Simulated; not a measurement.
# A bilayer of two SiSeS sheets of the 1H type, the upper one turned by 180 degrees about the normal: a line through a two-coordinate scan, part 2 of 2

One line of a two-coordinate grid on a bilayer of two SiSeS sheets of the 1H type, the upper one turned by 180 degrees about the normal (6 atoms in the cell): slide of the upper layer along the long diagonal of the hexagonal surface cell, from Se6 above S2 is varied, at distance between the facing planes of atoms = 2.87 Å.

DFT PBE+D3(BJ), scalar-relativistic, plane waves, PAW. Earlier steps stand in the parts before.

## (10) Grid point (3.81 Å, 2.87 Å)

Contents of input.yaml:

```yaml
crystal:
  lattice:
    - [3.3009977352, 0.0, 0.0]
    - [-1.6504988676, 2.8587478966, 0.0]
    - [0.0, 0.0, 23.6224289082]
  atoms:
    - { symbol: Si, position: [0.0, 0.0, 0.2598145224] }
    - { symbol: S, position: [0.3333333333, 0.6666666667, 0.3200862402] }
    - { symbol: Se, position: [0.3333333333, 0.6666666667, 0.1904969221] }
    - { symbol: Si, position: [1.3333333333, 0.6666666667, 0.5108985441] }
    - { symbol: S, position: [1.0, 0.0, 0.571170262] }
    - { symbol: Se, position: [1.0, 0.0, 0.4415809439] }
basis:
  ecutwfc: 420
kpoints:
  mp_grid: { grid: [12, 12, 1] }
hamiltonian:
  xc: pbe
  dispersion: d3bj
scf:
  occupations: { method: gaussian, width: 0.1 }
output:
  forces: true
  eigenvalues: true
efield:
  axis: 3
  dipole_correction: true
  ramp_width: 0.04
```

Launch:

```console
$ dft run input.yaml --threads 1 --pin off --max-ram 3072MiB --backend cpu --events-out ev --progress --plain --runs-dir out
```

The log of the run, cut to the lines that bear on the results:

```text
[...]
SCF converged after 7 iterations
Free energy (F): -14015.707014 eV
[...]
E sigma→0 (E₀):  -14015.702563 eV
Entropy (-TS):   -0.008901 eV (-1.484 meV/atom)
Fermi energy:    1.944989 eV
Dipole field:    D = -0.012886 V/Å  (p = -0.015874 e·Å, saw-weighted, corrected)
Work function:   Φ+ = 5.3129 eV   Φ− = 5.0085 eV
Levels:          The Fermi level and band energies are counted from a zero that moves with the ramp; work functions are not
[...]
--- Forces (eV/Å), atoms counted from 1 ---
  atom   1  Si     0.00000000     0.00000000    -0.12348329
  atom   2  S      0.00000000     0.00000000     0.09892605
  atom   3  Se     0.00000000     0.00000000     0.08959388
  atom   4  Si     0.00000000    -0.00000000    -0.07831564
  atom   5  S      0.00000000     0.00000000    -0.01410013
  atom   6  Se    -0.00000000     0.00000000     0.02737563
[...]
--- Band table (eV; the first three rows and the last of 19) ---
[...]
```

It took 2.8 s on 1 thread of AMD EPYC 9R45 (Zen 5), shared host; peak memory 0.5 GiB.

Read from this run: work function 5.31 eV (top face), 5.01 eV (bottom face); dipole along +c -0.016 e·Å per cell.

That is −511 mJ/m² from the zero.

## (11) The run at (4.45 Å, 2.87 Å)

Edit input.yaml of step 10 so:

```diff
@@ -9,5 +9,5 @@
     - { symbol: Se, position: [0.3333333333, 0.6666666667, 0.1904969221] }
-    - { symbol: Si, position: [1.3333333333, 0.6666666667, 0.5108985441] }
-    - { symbol: S, position: [1.0, 0.0, 0.571170262] }
-    - { symbol: Se, position: [1.0, 0.0, 0.4415809439] }
+    - { symbol: Si, position: [1.4444444444, 0.5555555556, 0.5108985441] }
+    - { symbol: S, position: [1.1111111111, -0.1111111111, 0.571170262] }
+    - { symbol: Se, position: [1.1111111111, -0.1111111111, 0.4415809439] }
 basis:
```

Launch:

```console
$ dft run input.yaml --threads 1 --pin off --max-ram 3072MiB --backend cpu --events-out ev --progress --plain --runs-dir out
```

The log of the run, cut to the lines that bear on the results:

```text
Warning: RAYON_NUM_THREADS=1 ignored (pool sized by the plan → 1); use --threads N
[...]
[... 5 set-up lines as earlier in the session ...]
[...]
Crystal: 6 atoms, lattice volume = 222.918 Å³
Basis set: ecut = 420 eV, 4423 PW (Γ), exchange–correlation on 48×48×320 points (8 copies of the dense FFT grid, shifted against one another)
Bands: 32, of which v1, the nominal top of the filled ones, is band 26 counted from 1 (25 counted from 0)
[... 2 set-up lines as earlier in the session ...]
k-points: 43 of 144 (time reversal used)
[...]
SCF converged after 7 iterations
Free energy (F): -14015.637661 eV
[...]
E sigma→0 (E₀):  -14015.634324 eV
Entropy (-TS):   -0.006674 eV (-1.112 meV/atom)
Fermi energy:    1.957965 eV
Dipole field:    D = -0.012817 V/Å  (p = -0.015789 e·Å, saw-weighted, corrected)
Work function:   Φ+ = 5.3039 eV   Φ− = 5.0011 eV
Levels:          The Fermi level and band energies are counted from a zero that moves with the ramp; work functions are not
[...]
--- Forces (eV/Å), atoms counted from 1 ---
  atom   1  Si    -0.01085811     0.00626893    -0.16996014
  atom   2  S      0.30056020    -0.17352851    -0.03298232
  atom   3  Se    -0.08733144     0.05042083     0.11664746
  atom   4  Si     0.02274288    -0.01313061    -0.07766054
  atom   5  S      0.10893140    -0.06289157    -0.00390339
  atom   6  Se    -0.33404190     0.19285918     0.16778162
[...]
--- Band table (eV; the first three rows and the last of 43) ---
[...]
```

Wall time 5.9 s (1 thread of AMD EPYC 9R45 (Zen 5), shared host); peak memory 0.6 GiB.

From the log: work function 5.30 eV (top face), 5.00 eV (bottom face); dipole along +c -0.016 e·Å per cell.

That is −394 mJ/m² from the zero.

## (12) Point (5.08 Å, 2.87 Å)

Edit input.yaml of step 11 so:

```diff
@@ -9,5 +9,5 @@
     - { symbol: Se, position: [0.3333333333, 0.6666666667, 0.1904969221] }
-    - { symbol: Si, position: [1.4444444444, 0.5555555556, 0.5108985441] }
-    - { symbol: S, position: [1.1111111111, -0.1111111111, 0.571170262] }
-    - { symbol: Se, position: [1.1111111111, -0.1111111111, 0.4415809439] }
+    - { symbol: Si, position: [1.5555555556, 0.4444444444, 0.5108985441] }
+    - { symbol: S, position: [1.2222222222, -0.2222222222, 0.571170262] }
+    - { symbol: Se, position: [1.2222222222, -0.2222222222, 0.4415809439] }
 basis:
```

Launch:

```console
$ dft run input.yaml --threads 1 --pin off --max-ram 3072MiB --backend cpu --events-out ev --progress --plain --runs-dir out
```

The log of the run, cut to the lines that bear on the results:

```text
[...]
SCF converged after 7 iterations
Free energy (F): -14015.426609 eV
[...]
E sigma→0 (E₀):  -14015.422326 eV
Entropy (-TS):   -0.008566 eV (-1.428 meV/atom)
Fermi energy:    1.936442 eV
Dipole field:    D = -0.014068 V/Å  (p = -0.017331 e·Å, saw-weighted, corrected)
Work function:   Φ+ = 5.3624 eV   Φ− = 5.0300 eV
Levels:          The Fermi level and band energies are counted from a zero that moves with the ramp; work functions are not
[...]
--- Forces (eV/Å), atoms counted from 1 ---
  atom   1  Si    -0.01839356     0.01061953    -0.21179055
  atom   2  S      0.53107455    -0.30661603    -0.39475917
  atom   3  Se    -0.18094024     0.10446590     0.03781872
  atom   4  Si     0.04199804    -0.02424758     0.06839443
  atom   5  S      0.20359560    -0.11754598     0.07258341
  atom   6  Se    -0.57734903     0.33333262     0.42770664
[...]
--- Band table (eV; the first three rows and the last of 43) ---
[...]
```

Wall time 6.4 s (1 thread of AMD EPYC 9R45 (Zen 5), shared host); peak memory 0.6 GiB.

This gives work function 5.36 eV (top face), 5.03 eV (bottom face); dipole along +c -0.017 e·Å per cell.

That is −35 mJ/m² from the zero.

## (13) The line in numbers

The summary covers parts 1 to 2.

| slide of the upper layer along the long diagonal of the hexagonal surface cell, from Se6 above S2 (Å) | step | energy (mJ/m²) | slope (mJ/m² per Å) | work function of the top face (eV) | binding energy against the separate layers (meV/Å²) |
| --- | --- | --- | --- | --- | --- |
| 0.00 | 3 | 227 | 0 | 5.39 | 14.2 |
| 0.64 | 4 | −20 | −598 | 5.35 | −1.3 |
| 1.27 | – | −347 | −359 | 5.24 | −21.7 |
| 1.91 | 5 | −452 | 0 | 5.18 | −28.2 |
| 2.54 | 6 | −425 | 25 | 5.26 | −26.5 |
| 3.18 | 9 | −454 | −112 | 5.29 | −28.3 |
| 3.81 | 10 | −511 | 0 | 5.31 | −31.9 |
| 4.45 | 11 | −394 | 397 | 5.30 | −24.6 |
| 5.08 | 12 | −35 | 650 | 5.36 | −2.2 |

Energies count from the two layers apart. Rows without a step come from runs not printed here or follow by symmetry. Slopes come from the forces (and the stress, where the cell changes), not from differences of energies.

```csv
run,outcome
"step 7, run with mixing.algorithm broyden, mixing.beta 1.0, mixing.ndim 1, preconditioner none (against step 6)","out of time, 10 SCF cycles"
```

What this shows: Along the line the energy is lowest at 3.81 Å, −511 mJ/m² from the zero. The line crosses 2 dips; the next, at 1.91 Å, lies 59 mJ/m² higher. Energies and slopes round the minimum, fitted together, put the minimum at 3.812 Å, with a curvature of about 470 mJ/m² per Å². The highest point computed, at 0.00 Å, lies 738 mJ/m² above the lowest. This is one cut through a surface in two coordinates; it holds the lowest point sampled, which need not be a minimum. The final runs have no spin polarisation, so no magnetic state was tried and one may lie lower.
